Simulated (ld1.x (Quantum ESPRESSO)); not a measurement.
# An ultrasoft potential for chromium, from input to tests

Aim: build the potential from the settings below, then test how well it stands in for the atom: other configurations, scattering, ghost states and the plane-wave cutoff that it needs.

Program: ld1.x (Quantum ESPRESSO) 7.5. Reference atom: PBE, scalar-relativistic, spherical and spin-unpolarised. All values are calculated.

## 1. Settings

The settings as typed:

```json
{"element": "chromium (Cr, Z = 24)", "type": "ultrasoft", "frozen core": "[Ne]", "valence charge": "14", "reference configuration": "3s2 3p6 3d5 4s1 4p0", "partial waves": "3s (bound): rcut 1.20, rcutus 1.35 bohr; 4s (bound): rcut 1.20, rcutus 1.35 bohr; 3p (bound): rcut 1.75, rcutus 1.95 bohr; 4p (bound, empty): rcut 1.75, rcutus 1.95 bohr; 3d (bound): rcut 1.05, rcutus 1.35 bohr; 3d channel at 0.15 Ry: rcut 1.05, rcutus 1.35 bohr", "local potential": "all-electron potential smoothed inside 1.10 bohr (lloc = -1)", "core correction": "Bessel-smoothed model core inside 1.40 bohr", "augmentation charge": "PSQ, inside the norm-conserving radii"}
```

## 2. The generation run

File Cr.in:

```
 &input
   title='Cr', zed=24., rel=1, dft='PBE', iswitch=3,
   config='[Ar] 3d5 4s1 4p0',
   nld=3, rlderiv=2.15, eminld=-7.0, emaxld=5.0, deld=0.02
 /
 &inputp
   pseudotype=3, tm=.true., lloc=-1, rcloc=1.10,
   nlcc=.true., new_core_ps=.true., rcore=1.40,
   which_augfun='PSQ', rmatch_augfun_nc=.true.,
   file_pseudopw='Cr.UPF', file_wfcaegen='ae.wfc', file_wfcncgen='nc.wfc', file_beta='beta', file_chi='chi', file_wfcusgen='us.wfc'
 /
6
3S  1  0   2.00   0.00  1.20  1.35  0.0
4S  2  0   1.00   0.00  1.20  1.35  0.0
3P  2  1   6.00   0.00  1.75  1.95  0.0
4P  3  1   0.00   0.00  1.75  1.95  0.0
3D  3  2   5.00   0.00  1.05  1.35  0.0
3D  3  2   0.00   0.15  1.05  1.35  0.0
 &test
   configts(1)='3s2 3p6 3d5 4s1 4p0'
 /
```

Launch:

```sh
ld1.x < Cr.in > Cr.out
```

The output, Cr.out (without the banner and most projector matrices):

```text
     Program LD1 v.7.5
     --------------------------- All-electron run ----------------------------

     Cr
     scalar relativistic calculation

     atomic number is 24.00
     dft =PBE   lsd =0 sic =0 latt =0  beta=0.20 tr2=1.0E-14
     Exchange-correlation= PBE
                           (   1   4   3   4   0   0   0)
     mesh =1183 r(mesh) =  99.18097 a.u. xmin = -7.00 dx = 0.01250
     1 Ry =  13.60569312 eV, c = 137.03599908

     n l     nl                  e(Ry)          e(Ha)          e(eV)
     1 0     1S 1( 2.00)      -432.2430      -216.1215     -5880.9659
     2 0     2S 1( 2.00)       -49.0343       -24.5172      -667.1462
     2 1     2P 1( 6.00)       -41.2106       -20.6053      -560.6988
     3 0     3S 1( 2.00)        -5.4382        -2.7191       -73.9910
     3 1     3P 1( 6.00)        -3.3400        -1.6700       -45.4429
     3 2     3D 1( 5.00)        -0.2141        -0.1070        -2.9129
     4 0     4S 1( 1.00)        -0.2945        -0.1473        -4.0069
     4 1     4P 1( 0.00)        -0.0727        -0.0363        -0.9885

     final scf error:  2.9E-15 reached in  30 iterations

     Etot =   -2101.058399 Ry,   -1050.529200 Ha,  -28586.355814 eV

     Ekin =    2122.324354 Ry,    1061.162177 Ha,   28875.693865 eV
     Encl =   -5013.937674 Ry,   -2506.968837 Ha,  -68218.097330 eV
     Eh   =     887.776586 Ry,     443.888293 Ha,   12078.815786 eV
     Exc  =     -97.221665 Ry,     -48.610832 Ha,   -1322.768135 eV

     normalization and overlap integrals

     s(1S/1S) =  1.000000  <r> =   0.0636  <r2> =    0.0054  r(max) =   0.0417
     s(2S/2S) =  1.000000  <r> =   0.2931  <r2> =    0.1015  r(max) =   0.2428
     s(2P/2P) =  1.000000  <r> =   0.2598  <r2> =    0.0831  r(max) =   0.1988
     s(3S/3S) =  1.000000  <r> =   0.9019  <r2> =    0.9400  r(max) =   0.7764
     s(3P/3P) =  1.000000  <r> =   0.9660  <r2> =    1.1034  r(max) =   0.7961
     s(3D/3D) =  1.000000  <r> =   1.5165  <r2> =    3.3298  r(max) =   0.8369
     s(4S/4S) =  1.000000  <r> =   3.4357  <r2> =   13.7956  r(max) =   2.7441
     s(4P/4P) =  1.000000  <r> =   5.2574  <r2> =   33.3166  r(max) =   3.9430

     ------------------------ End of All-electron run ------------------------

     --------------------- Generating US pseudopotential ---------------------

      Generating local potential from pseudized AE potential:
      Matching radius rcloc =   1.1000

      Local pseudo, rcloc= 1.102 Estimated cut-off energy=    20.44 Ry

      Computing core charge for nlcc:

       r > 1.41 : true rho core
      Core charge pseudized with two Bessel functions
      Integrated core pseudo-charge :   0.00
      Wfc-us  3S rcutus= 1.346  Estimated cut-off energy=    29.10 Ry
      Wfc-us  4S rcutus= 1.346  Estimated cut-off energy=    57.16 Ry
      Wfc-us  3P rcutus= 1.958  Estimated cut-off energy=    22.64 Ry
      Wfc-us  4P rcutus= 1.958  Estimated cut-off energy=    42.96 Ry
      Wfc-us  3D rcutus= 1.346  Estimated cut-off energy=    62.77 Ry
      Wfc-us  3D rcutus= 1.346  Estimated cut-off energy=    64.34 Ry

     Q pseudized with Bessel functions
     Expected ecutrho=     371.0832 due to l1=  2   l2=  2

     ------------------- End of pseudopotential generation -------------------

     [... the all-electron block is printed once more ...]


     Computing logarithmic derivative in   2.15053
     Computing logarithmic derivative in   2.15053
     Computing the partial wave expansion
     R is outside the sphere for l=    0 j= 0.00
     R is outside the sphere for l=    0 j= 0.00
     R is outside the sphere for l=    1 j= 0.00
     R is outside the sphere for l=    1 j= 0.00
     R is outside the sphere for l=    2 j= 0.00
     R is outside the sphere for l=    2 j= 0.00

     ---------------------- Testing the pseudopotential ----------------------

     Cr
     scalar relativistic calculation

     atomic number is 24.00   valence charge is 14.00
     dft =PBE   lsd =0 sic =0 latt =0  beta=0.20 tr2=1.0E-14
     mesh =1183 r(mesh) =  99.18097 xmin = -7.00 dx = 0.01250

     n l     nl             e AE (Ry)        e PS (Ry)    De AE-PS (Ry)
     1 0     3S   1( 2.00)       -5.43824       -5.43823       -0.00002
     2 1     3P   1( 6.00)       -3.33999       -3.33998       -0.00001
     3 2     3D   1( 5.00)       -0.21409       -0.21409       -0.00001
     2 0     4S   1( 1.00)       -0.29450       -0.29450       -0.00001
     3 1     4P   1( 0.00)       -0.07265       -0.07265       -0.00000

     eps = 1.9E-15  iter =  6

     Etot =   -2101.058399 Ry,   -1050.529200 Ha,  -28586.355814 eV
     Etotps =  -174.970272 Ry,     -87.485136 Ha,   -2380.591820 eV

     Ekin =      43.217825 Ry,      21.608912 Ha,     588.008464 eV
     Encl =    -397.591447 Ry,    -198.795724 Ha,   -5409.507220 eV
     Ehrt =     148.655047 Ry,      74.327524 Ha,    2022.554951 eV
     Ecxc =     -19.773615 Ry,      -9.886808 Ha,    -269.033740 eV
     (Ecc =      -0.000702 Ry,      -0.000351 Ha,      -0.009556 eV)
     Epseu=      50.521919 Ry,      25.260959 Ha,     687.385724 eV

     ---------------------- End of pseudopotential test ----------------------
```

Wall time 3.1 s (1 thread, shared host). (Generation and the later configuration tests together.)

Partial waves on a coarse radial grid (AE all-electron, PS pseudo):

| r (bohr) | 3d AE | 3d PS |
| --- | --- | --- |
| 0.098 | 0.0430 | 0.0034 |
| 0.195 | 0.1836 | 0.0255 |
| 0.292 | 0.3575 | 0.0795 |
| 0.390 | 0.5168 | 0.1702 |
| 0.488 | 0.6401 | 0.2906 |
| 0.585 | 0.7247 | 0.4239 |
| 0.682 | 0.7753 | 0.5520 |
| 0.780 | 0.7983 | 0.6582 |
| 0.878 | 0.8005 | 0.7290 |
| 0.975 | 0.7884 | 0.7611 |
| 1.072 | 0.7670 | 0.7612 |
| 1.170 | 0.7397 | 0.7399 |
| 1.268 | 0.7090 | 0.7092 |
| 1.365 | 0.6772 | 0.6772 |
| 1.463 | 0.6448 | 0.6448 |
| 1.560 | 0.6131 | 0.6131 |
| 1.658 | 0.5820 | 0.5820 |
| 1.755 | 0.5524 | 0.5524 |
| 1.852 | 0.5242 | 0.5242 |
| 1.950 | 0.4972 | 0.4972 |
| 2.047 | 0.4718 | 0.4718 |
| 2.145 | 0.4476 | 0.4476 |
| 2.242 | 0.4250 | 0.4250 |
| 2.340 | 0.4035 | 0.4035 |
| 2.438 | 0.3833 | 0.3833 |
| 2.535 | 0.3644 | 0.3644 |

## 3. Transferability test

File Cr.test.in:

```
 &input
   title='Cr', zed=24., rel=1, dft='PBE', iswitch=2,
   config='[Ar] 3d5 4s1 4p0'
 /
 &test
   file_pseudo='Cr.UPF', nconf=8,
   configts(1)='3s2 3p6 3d5 4s1 4p0',
   configts(2)='3s2 3p6 3d5 4s0 4p0',
   configts(3)='3s2 3p6 3d4 4s0 4p0',
   configts(4)='3s2 3p6 3d3 4s0 4p0',
   configts(5)='3s2 3p6 3d5 4s0.5 4p0',
   configts(6)='3s2 3p6 3d5 4s0 4p1',
   configts(7)='3s2 3p6 3d6 4s0 4p0',
   configts(8)='3s2 3p5 3d5 4s1 4p0'
 /
```

Launch:

```sh
ld1.x < Cr.test.in > Cr.test.out
```

Cr.test.out, the pseudopotential blocks, each with the warnings that came before it:

```text
     ---------------------- Testing the pseudopotential ----------------------

     Cr
     scalar relativistic calculation

     atomic number is 24.00   valence charge is 14.00
     dft =PBE   lsd =0 sic =0 latt =0  beta=0.20 tr2=1.0E-14
     mesh =1183 r(mesh) =  99.18097 xmin = -7.00 dx = 0.01250

     n l     nl             e AE (Ry)        e PS (Ry)    De AE-PS (Ry)
     1 0     3S   1( 2.00)       -5.43824       -5.43823       -0.00002
     2 1     3P   1( 6.00)       -3.33999       -3.33998       -0.00001
     3 2     3D   1( 5.00)       -0.21409       -0.21409       -0.00001
     2 0     4S   1( 1.00)       -0.29450       -0.29450       -0.00001
     3 1     4P   1( 0.00)       -0.07265       -0.07265       -0.00000

     eps = 1.9E-15  iter =  6

     Etot =   -2101.058399 Ry,   -1050.529200 Ha,  -28586.355814 eV
     Etotps =  -174.970272 Ry,     -87.485136 Ha,   -2380.591820 eV

     Ekin =      43.217825 Ry,      21.608912 Ha,     588.008464 eV
     Encl =    -397.591447 Ry,    -198.795724 Ha,   -5409.507220 eV
     Ehrt =     148.655047 Ry,      74.327524 Ha,    2022.554951 eV
     Ecxc =     -19.773615 Ry,      -9.886808 Ha,    -269.033740 eV
     (Ecc =      -0.000702 Ry,      -0.000351 Ha,      -0.009556 eV)
     Epseu=      50.521919 Ry,      25.260959 Ha,     687.385724 eV

     ---------------------- End of pseudopotential test ----------------------

     ---------------------- Testing the pseudopotential ----------------------

     Cr
     [...]
     n l     nl             e AE (Ry)        e PS (Ry)    De AE-PS (Ry)
     1 0     3S   1( 2.00)       -5.95220       -5.94744       -0.00476
     2 1     3P   1( 6.00)       -3.85684       -3.85145       -0.00539  !
     3 2     3D   1( 5.00)       -0.72577       -0.72406       -0.00170
     2 0     4S   1( 0.00)       -0.73147       -0.73244        0.00097
     3 1     4P   1( 0.00)       -0.44104       -0.44466        0.00362

     eps = 5.3E-16  iter = 10

     Etot =   -2100.551196 Ry,   -1050.275598 Ha,  -28579.454958 eV
     Etotps =  -174.462521 Ry,     -87.231261 Ha,   -2373.683528 eV
     dEtot_ae =       0.507204 Ry
     dEtot_ps =       0.507750 Ry,   Delta E=      -0.000547 Ry

     [...]
     ---------------------- End of pseudopotential test ----------------------

     ---------------------- Testing the pseudopotential ----------------------

     Cr
     [...]
     n l     nl             e AE (Ry)        e PS (Ry)    De AE-PS (Ry)
     1 0     3S   1( 2.00)       -6.99316       -7.01075        0.01758  !
     2 1     3P   1( 6.00)       -4.88474       -4.90115        0.01640  !
     3 2     3D   1( 4.00)       -1.67988       -1.69167        0.01179  !
     2 0     4S   1( 0.00)       -1.37009       -1.37008       -0.00002
     3 1     4P   1( 0.00)       -0.98872       -0.99846        0.00974  !

     eps = 2.6E-15  iter =  9

     Etot =   -2099.371357 Ry,   -1049.685678 Ha,  -28563.402430 eV
     Etotps =  -173.280265 Ry,     -86.640132 Ha,   -2357.598109 eV
     dEtot_ae =       1.687043 Ry
     dEtot_ps =       1.690007 Ry,   Delta E=      -0.002964 Ry

     [...]
     ---------------------- End of pseudopotential test ----------------------

     Warning: n=2, l=1 expected 0 nodes, found 1
     ---------------------- Testing the pseudopotential ----------------------

     Cr
     [...]
     n l     nl             e AE (Ry)        e PS (Ry)    De AE-PS (Ry)
     1 0     3S   1( 2.00)       -8.28423       -8.38432        0.10009  !
     2 1     3P   1( 6.00)       -6.15492       -6.24636        0.09144  !
     3 2     3D   1( 3.00)       -2.87533       -2.95201        0.07669  !
     2 0     4S   1( 0.00)       -2.13084       -2.13706        0.00622  !
     3 1     4P   1( 0.00)       -1.66504       -1.71702        0.05198  !

     eps = 5.3E-15  iter = 23

     Etot =   -2097.111372 Ry,   -1048.555686 Ha,  -28532.653770 eV
     Etotps =  -170.982390 Ry,     -85.491195 Ha,   -2326.333929 eV
     dEtot_ae =       3.947027 Ry
     dEtot_ps =       3.987881 Ry,   Delta E=      -0.040854 Ry

     [...]
     ---------------------- End of pseudopotential test ----------------------

     ---------------------- Testing the pseudopotential ----------------------

     Cr
     [...]
     n l     nl             e AE (Ry)        e PS (Ry)    De AE-PS (Ry)
     1 0     3S   1( 2.00)       -5.67991       -5.67770       -0.00221
     2 1     3P   1( 6.00)       -3.58319       -3.58072       -0.00246
     3 2     3D   1( 5.00)       -0.45608       -0.45536       -0.00072
     2 0     4S   1( 0.50)       -0.50443       -0.50492        0.00048
     3 1     4P   1( 0.00)       -0.24687       -0.24809        0.00122

     eps = 6.0E-15  iter = 11

     Etot =   -2100.859459 Ry,   -1050.429729 Ha,  -28583.649091 eV
     Etotps =  -174.771190 Ry,     -87.385595 Ha,   -2377.883178 eV
     dEtot_ae =       0.198940 Ry
     dEtot_ps =       0.199082 Ry,   Delta E=      -0.000141 Ry

     [...]
     ---------------------- End of pseudopotential test ----------------------

     ---------------------- Testing the pseudopotential ----------------------

     Cr
     [...]
     n l     nl             e AE (Ry)        e PS (Ry)    De AE-PS (Ry)
     1 0     3S   1( 2.00)       -5.54083       -5.54403        0.00320
     2 1     3P   1( 6.00)       -3.44382       -3.44727        0.00346
     3 2     3D   1( 5.00)       -0.31390       -0.31467        0.00077
     2 0     4S   1( 0.00)       -0.36372       -0.36339       -0.00033
     3 1     4P   1( 1.00)       -0.12692       -0.12640       -0.00051

     eps = 5.0E-15  iter = 15

     Etot =   -2100.829013 Ry,   -1050.414507 Ha,  -28583.234855 eV
     Etotps =  -174.740801 Ry,     -87.370400 Ha,   -2377.469710 eV
     dEtot_ae =       0.229386 Ry
     dEtot_ps =       0.229471 Ry,   Delta E=      -0.000085 Ry

     [...]
     ---------------------- End of pseudopotential test ----------------------

     ---------------------- Testing the pseudopotential ----------------------

     Cr
     [...]
     n l     nl             e AE (Ry)        e PS (Ry)    De AE-PS (Ry)
     1 0     3S   1( 2.00)       -5.27528       -5.27198       -0.00330
     2 1     3P   1( 6.00)       -3.18328       -3.17955       -0.00373
     3 2     3D   1( 6.00)       -0.09794       -0.09872        0.00078
     2 0     4S   1( 0.00)       -0.26129       -0.26385        0.00256
     3 1     4P   1( 0.00)       -0.06238       -0.06497        0.00259

     eps = 9.8E-15  iter = 17

     Etot =   -2100.931120 Ry,   -1050.465560 Ha,  -28584.624093 eV
     Etotps =  -174.841680 Ry,     -87.420840 Ha,   -2378.842238 eV
     dEtot_ae =       0.127279 Ry
     dEtot_ps =       0.128592 Ry,   Delta E=      -0.001313 Ry

     [...]
     ---------------------- End of pseudopotential test ----------------------

     ---------------------- Testing the pseudopotential ----------------------

     Cr
     [...]
     n l     nl             e AE (Ry)        e PS (Ry)    De AE-PS (Ry)
     1 0     3S   1( 2.00)       -6.40541       -6.43450        0.02909  !
     2 1     3P   1( 5.00)       -4.29397       -4.32140        0.02743  !
     3 2     3D   1( 5.00)       -1.08328       -1.10197        0.01869  !
     2 0     4S   1( 1.00)       -0.84954       -0.84651       -0.00303
     3 1     4P   1( 0.00)       -0.52202       -0.51341       -0.00860  !

     eps = 4.1E-15  iter = 16

     Etot =   -2097.272263 Ry,   -1048.636131 Ha,  -28534.842805 eV
     Etotps =  -171.171532 Ry,     -85.585766 Ha,   -2328.907330 eV
     dEtot_ae =       3.786136 Ry
     dEtot_ps =       3.798740 Ry,   Delta E=      -0.012604 Ry

     [...]
     ---------------------- End of pseudopotential test ----------------------
```

Excitation and ionisation energies from 3s2 3p6 3d5 4s1 4p0, with the error of the potential. A star marks tests that logged a warning.

| valence configuration | charge | ΔE all-electron (eV) | error AE − PS (meV) |
| --- | --- | --- | --- |
| 3s2 3p6 3d5 4s0 4p0 | +1 | 6.901 | -7.4 |
| 3s2 3p6 3d4 4s0 4p0 | +2 | 22.953 | -40 |
| 3s2 3p6 3d3 4s0 4p0 * | +3 | 53.702 | -556 |
| 3s2 3p6 3d5 4s0.5 4p0 | +0.5 | 2.707 | -1.9 |
| 3s2 3p6 3d5 4s0 4p1 | 0 | 3.121 | -1.2 |
| 3s2 3p6 3d6 4s0 4p0 | 0 | 1.732 | -18 |
| 3s2 3p5 3d5 4s1 4p0 | +1 | 51.513 | -171 |

## 4. Scattering by logarithmic derivatives

Taken from the files of the generation run. The phase is arctan(r·u′/u) with u = r·R, unwrapped, with energies in Ry. A pole is an energy at which the radial function vanishes at the test radius. The pseudo phase is shifted by a multiple of π to meet the all-electron one at the reference energy. Levels narrower than the energy grid can be missing from the poles. Left out: p, where the overlap operator is not positive , so their phases aren't trusted. The last column is the largest difference on the grid between −1 and +1 Ry.

```tsv
channel	radius (bohr)	reference (Ry)	poles AE	poles PS	window around the reference with phases within 0.05 rad (Ry)	largest difference near zero (rad)
s	2.15	-0.29	-5.36, 4.50	-5.36, 4.52	the whole range	0.000
d	2.15	-0.21	0.27	0.27	the whole range	0.000
```

Phases (rad) along the scan:

```
E (Ry)    d AE    d PS    s AE    s PS
 -7.00   1.398   1.398   1.365   1.365
 -6.48   1.391   1.391   1.346   1.346
 -5.96   1.383   1.383   1.301   1.301
 -5.44   1.375   1.375  -1.343  -1.343
 -4.92   1.365   1.365  -1.745  -1.745
 -4.40   1.353   1.353  -1.784  -1.784
 -3.88   1.339   1.339  -1.811  -1.811
 -3.36   1.322   1.322  -1.838  -1.838
 -2.84   1.299   1.299  -1.870  -1.870
 -2.32   1.268   1.268  -1.911  -1.911
 -1.80   1.221   1.221  -1.966  -1.966
 -1.28   1.134   1.134  -2.050  -2.050
 -0.76   0.886   0.886  -2.188  -2.188
 -0.24  -0.755  -0.755  -2.451  -2.451
  0.28  -1.576  -1.576  -2.991  -2.991
  0.80  -1.755  -1.755  -3.721  -3.720
  1.32  -1.872  -1.873  -4.168  -4.168
  1.84  -2.008  -2.009  -4.386  -4.386
  2.36  -2.231  -2.233  -4.506  -4.506
  2.88  -2.705  -2.712  -4.582  -4.581
  3.40  -3.538  -3.549  -4.635  -4.634
  3.92  -4.107  -4.114  -4.675  -4.675
  4.44  -4.360  -4.365  -4.709  -4.708
  4.96  -4.490  -4.494  -4.737  -4.737
```

## 5. Plane-wave convergence, by spherical Bessel functions

This step uses the generator's waves and projectors in a separate script. Basis: spherical Bessel functions vanishing at 20 bohr, q² up to the cutoff; potential fixed at the reference.

No cutoffs are read. The overlap operator is not positive in p (lowest eigenvalue -2.231), so the test is not defined there. The ghost test is not conclusive.

## 6. Outcome

| quantity | value |
| --- | --- |
| cutoffs | not determined |
| bound ghosts | not determined |
| largest test error (AE − PS) | -556 meV, for 3s2 3p6 3d3 4s0 4p0 (this test logged a warning) |
| largest phase difference near zero energy, channels read | 0.000 rad |
| lowest eigenvalue of the overlap (Bessel basis) | -2.231 (p) |
| density cutoff estimated by the generator | 371 Ry |

The overlap operator is not positive definite in p, so a plane-wave run would break down once the basis is large enough. The worst unpolarised test, 3s2 3p6 3d3 4s0 4p0, is off by 556 meV on 53.7 eV; by total energies transferability rates as poor. That test lies far up in energy; among those under 40 eV, nearer to bonding, the largest error is 40 meV. No cutoffs are read. Ghosts could not be judged. Near zero energy the phases of the channels with partial waves that could be evaluated agree within 0.001 rad. All of this concerns the isolated atom, not yet a solid.
